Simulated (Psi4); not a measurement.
# r2SCAN/def2-SVP run of GaSiH4F (SMILES [F][GaH][SiH3])

Aim: the vertical singlet–triplet gap of GaSiH4F at r2SCAN/def2-SVP, from 2 runs. Input form: a Python script.

The results are computed with Psi4 1.11.

### 1 The molecule

The species is GaSiH4F (7 atoms), meant as a singlet with charge 0. SMILES: `[F][GaH][SiH3]`. Geometry: relaxed at PBE0-D4/def2-TZVP.

Bond lengths: F1–Ga2 1.766 Å, Ga2–Si3 2.406 Å, Ga2–H4 1.565 Å, Si3–H5 1.487 Å, Si3–H6 1.487 Å, Si3–H7 1.487 Å. Angles: F1–Ga2–Si3 112.7°, F1–Ga2–H4 112.3°, Si3–Ga2–H4 135.0°, Ga2–Si3–H5 109.4°, Ga2–Si3–H6 111.2°, Ga2–Si3–H7 109.6°, H5–Si3–H6 108.8°, H5–Si3–H7 108.9°, H6–Si3–H7 108.9°.

### 2 The energy at r2SCAN/def2-SVP

Input file fgah4si.xyz:

```xyz
7
FGaH4Si
F      0.231600    -2.152100     1.342200
Ga     0.019100    -0.400000     1.279300
Si    -0.029700     0.450800    -0.970800
H     -0.096900     0.235400     2.704700
H     -1.196100    -0.125700    -1.691600
H     -0.144400     1.933400    -0.983000
H      1.216400     0.058100    -1.680800
```

Input file calc.py:

```python
import psi4

psi4.set_memory(1600000000)
psi4.set_num_threads(1)
psi4.core.set_output_file('psi4.out', False)

with open('fgah4si.xyz') as f:
    atoms = ''.join(f.readlines()[2:])
mol = psi4.geometry('0 1\n' + atoms + 'symmetry c1')

options = {'basis': 'def2-SVP', 'reference': 'rks', 'puream': True, 'e_convergence': 1e-09, 'd_convergence': 1e-08, 'scf_type': 'pk', 'dft_radial_points': 99, 'dft_spherical_points': 590}
psi4.set_options(options)

e_tot, wfn = psi4.energy("r2scan", return_wfn=True)
psi4.oeprop(wfn, "DIPOLE", "QUADRUPOLE", "MULLIKEN_CHARGES", title="R2SCAN")
print(f'r2scan energy: {e_tot:.10f} Eh')
```

Run with:

```console
$ python calc.py
```

psi4.out:

```text
[...]
  Running in c1 symmetry.
[...]
  Nuclear repulsion =  246.997178545031261
[...]
  Multiplicity = 1
[...]
  Nalpha       = 29
  Nbeta        = 29
[...]
    Number of basis functions: 84
[...]
   @RKS iter   1: -2314.35787698348031   -1.74132e+00   3.00691e-02 ADIIS/DIIS
[...]
   @RKS iter  13: -2316.12599027193528   -2.27374e-12   1.94858e-09 DIIS
[...]
    Orbital Energies [Eh]
    ---------------------
    Doubly Occupied:
       1A   -371.969699     2A    -65.823948     3A    -45.742706
       4A    -40.478264     5A    -40.474192     6A    -40.473957
       7A    -24.437817     8A     -5.462906     9A     -5.217908
      10A     -3.736515    11A     -3.725879    12A     -3.723621
      13A     -3.562518    14A     -3.562099    15A     -3.562068
      16A     -1.053139    17A     -0.777891    18A     -0.775479
      19A     -0.773490    20A     -0.768948    21A     -0.765440
      22A     -0.519076    23A     -0.423529    24A     -0.346477
      25A     -0.339474    26A     -0.331141    27A     -0.329301
      28A     -0.326326    29A     -0.261107
[...]
  @RKS Final Energy: -2316.12599027193528
   => Energetics <=
    Nuclear Repulsion Energy =            246.9971785450312609
    One-Electron Energy =               -3719.3316235209649676
    Two-Electron Energy =                1264.0694350831638531
    DFT Exchange-Correlation Energy =    -107.8609803791656674
    Empirical Dispersion Energy =           0.0000000000000000
    VV10 Nonlocal Energy =                  0.0000000000000000
    Total Energy =                      -2316.1259902719352795
[...]
 Multipole Moments:
 ------------------------------------------------------------------------------------
     Multipole            Electronic (a.u.)      Nuclear  (a.u.)        Total (a.u.)
 ------------------------------------------------------------------------------------
 L = 1.  Multiply by 2.5417464519 to convert [e a0] to [Debye]
 Dipole X            :          0.3140687           -0.4068427           -0.0927740
 Dipole Y            :         -4.1642215            4.9629024            0.7986809
 Dipole Z            :          8.4304823           -8.5775386           -0.1470562
 Magnitude           :                                                    0.8173884
 L = 2.  Multiply by 1.3450342976 to convert [e a0^2] to [Debye ang]
 Quadrupole XX       :        -37.4680477           12.0559116          -25.4121362
 Quadrupole XY       :         15.6078880          -14.9251058            0.6827822
[...]
  Mulliken Charges: (a.u.)
   Center  Symbol    Alpha    Beta     Spin     Total
       1     F     4.69924  4.69924  0.00000 -0.39849
       2    GA    15.21674 15.21674  0.00000  0.56652
       3    SI     6.95750  6.95750  0.00000  0.08501
       4     H     0.55437  0.55437  0.00000 -0.10875
       5     H     0.52254  0.52254  0.00000 -0.04509
       6     H     0.52754  0.52754  0.00000 -0.05507
       7     H     0.52207  0.52207  0.00000 -0.04413
   Total alpha = 29.00000, Total beta = 29.00000, Total charge = -0.00000
```

On the terminal:

```text
r2scan energy: -2316.1259902719 Eh
```

Wall time 21 s (1 thread of Intel Xeon 6975P-C (Granite Rapids), shared host); peak memory 0.9 GiB.

### 3 The triplet: energy and forces at U-r2SCAN/def2-SVP

fgah4si.xyz is that of step 2.

Input file run.py:

```python
import psi4

psi4.set_memory('1600 MB')
psi4.set_num_threads(1)
psi4.set_output_file('psi4.out', False)

with open('fgah4si.xyz') as f:
    atoms = ''.join(f.readlines()[2:])
molecule = psi4.geometry('0 3\n' + atoms + 'symmetry c1\nno_reorient\nno_com')

options = {'basis': 'def2-SVP', 'reference': 'uks', 'puream': True, 'e_convergence': 1e-09, 'd_convergence': 1e-08, 'scf_type': 'pk', 'dft_radial_points': 99, 'dft_spherical_points': 590, 'maxiter': 100}
psi4.set_options(options)

E, wfn = psi4.gradient('r2scan', return_wfn=True)
psi4.oeprop(wfn, 'MAYER_INDICES', 'DIPOLE', 'MULLIKEN_CHARGES')
print('gradient / Eh bohr^-1')
print(E.np.round(6))
print(f'energy = {wfn.energy():.10f} Eh')
```

Run with:

```console
$ python run.py
```

psi4.out:

```text
[...]
  Running in c1 symmetry.
[...]
  Nuclear repulsion =  246.997178545031232
[...]
  Multiplicity = 3
[...]
  Nalpha       = 30
  Nbeta        = 28
[...]
    Number of basis functions: 84
[...]
   @UKS iter   1: -2314.03252062300180   -1.41596e+00   3.06941e-02 ADIIS/DIIS
[...]
   @UKS iter  17: -2315.97960315879209   -4.54747e-12   5.62622e-09 DIIS
[...]
   @S^2 Observed:                2.005168437E+00
[...]
  @UKS Final Energy: -2315.97960315879209
   => Energetics <=
    Nuclear Repulsion Energy =            246.9971785450312325
    One-Electron Energy =               -3718.4412398732442853
    Two-Electron Energy =                1263.2583788000342793
    DFT Exchange-Correlation Energy =    -107.7939206306130728
    Empirical Dispersion Energy =           0.0000000000000000
    VV10 Nonlocal Energy =                  0.0000000000000000
    Total Energy =                      -2315.9796031587920879
[...]
  -Total Gradient:
     Atom            X                  Y                   Z
    ------   -----------------  -----------------  -----------------
       1       -0.000693986608     0.004940799441     0.005812151892
       2       -0.000577191600     0.003428290753    -0.014085546709
       3        0.000769170402    -0.007375466895     0.010194401534
       4        0.000841653554    -0.008242122948     0.004220361799
       5        0.003133195170     0.004314171803     0.001155830897
       6        0.000303815000    -0.001297588924    -0.007856253037
       7       -0.003758772416     0.004105273145     0.000336508792
[...]
 Multipole Moments:
 ------------------------------------------------------------------------------------
     Multipole            Electronic (a.u.)      Nuclear  (a.u.)        Total (a.u.)
 ------------------------------------------------------------------------------------
 L = 1.  Multiply by 2.5417464519 to convert [e a0] to [Debye]
 Dipole X            :         -3.9645425            3.8544744           -0.1100682
 Dipole Y            :         45.1352178          -44.1373882            0.9978296
 Dipole Z            :        -69.6380154           68.9678226           -0.6701927
 Magnitude           :                                                    1.2070365
[...]
  Mulliken Charges: (a.u.)
   Center  Symbol    Alpha    Beta     Spin     Total
       1     F     4.75368  4.59579  0.15789 -0.34947
       2    GA    15.92263 14.94720  0.97544  0.13017
       3    SI     7.12305  6.61457  0.50848  0.26237
       4     H     0.59978  0.36899  0.23079  0.03122
       5     H     0.54458  0.48047  0.06411 -0.02504
       6     H     0.51511  0.51029  0.00482 -0.02540
       7     H     0.54116  0.48269  0.05847 -0.02385
   Total alpha = 30.00000, Total beta = 28.00000, Total charge = -0.00000
  Mayer Bond Indices:
[...]
```

The script printed:

```text
gradient / Eh bohr^-1
[[-0.000694  0.004941  0.005812]
 [-0.000577  0.003428 -0.014086]
 [ 0.000769 -0.007375  0.010194]
 [ 0.000842 -0.008242  0.00422 ]
 [ 0.003133  0.004314  0.001156]
 [ 0.000304 -0.001298 -0.007856]
 [-0.003759  0.004105  0.000337]]
energy = -2315.9796031588 Eh
```

It took 42 s on 1 thread of Intel Xeon 6975P-C (Granite Rapids), shared host; peak memory 0.9 GiB.

### 4 Outcome

Level: r2SCAN/def2-SVP.

| quantity | value |
| --- | --- |
| singlet: total energy | -2316.12599 Eh |
| singlet: dipole moment | 2.08 D |
| singlet: HOMO energy | -7.11 eV |
| singlet: LUMO energy | -2.45 eV |
| singlet: HOMO–LUMO gap | 4.66 eV |
| triplet: total energy | -2315.97960 Eh |
| triplet: dipole moment | 3.07 D |
| triplet: HOMO energy (highest over α and β) | -3.45 eV |
| triplet: ⟨S²⟩ | 2.005 |
| triplet: largest force on an atom | 0.746 eV/Å |
| vertical energy of the triplet above the singlet | 3.983 eV |

What this shows: At this shape the triplet lies 3.98 eV (92 kcal/mol) above the singlet. Mulliken charges (singlet) run from -0.40 on F1 to +0.57 on Ga2; they depend strongly on the basis.
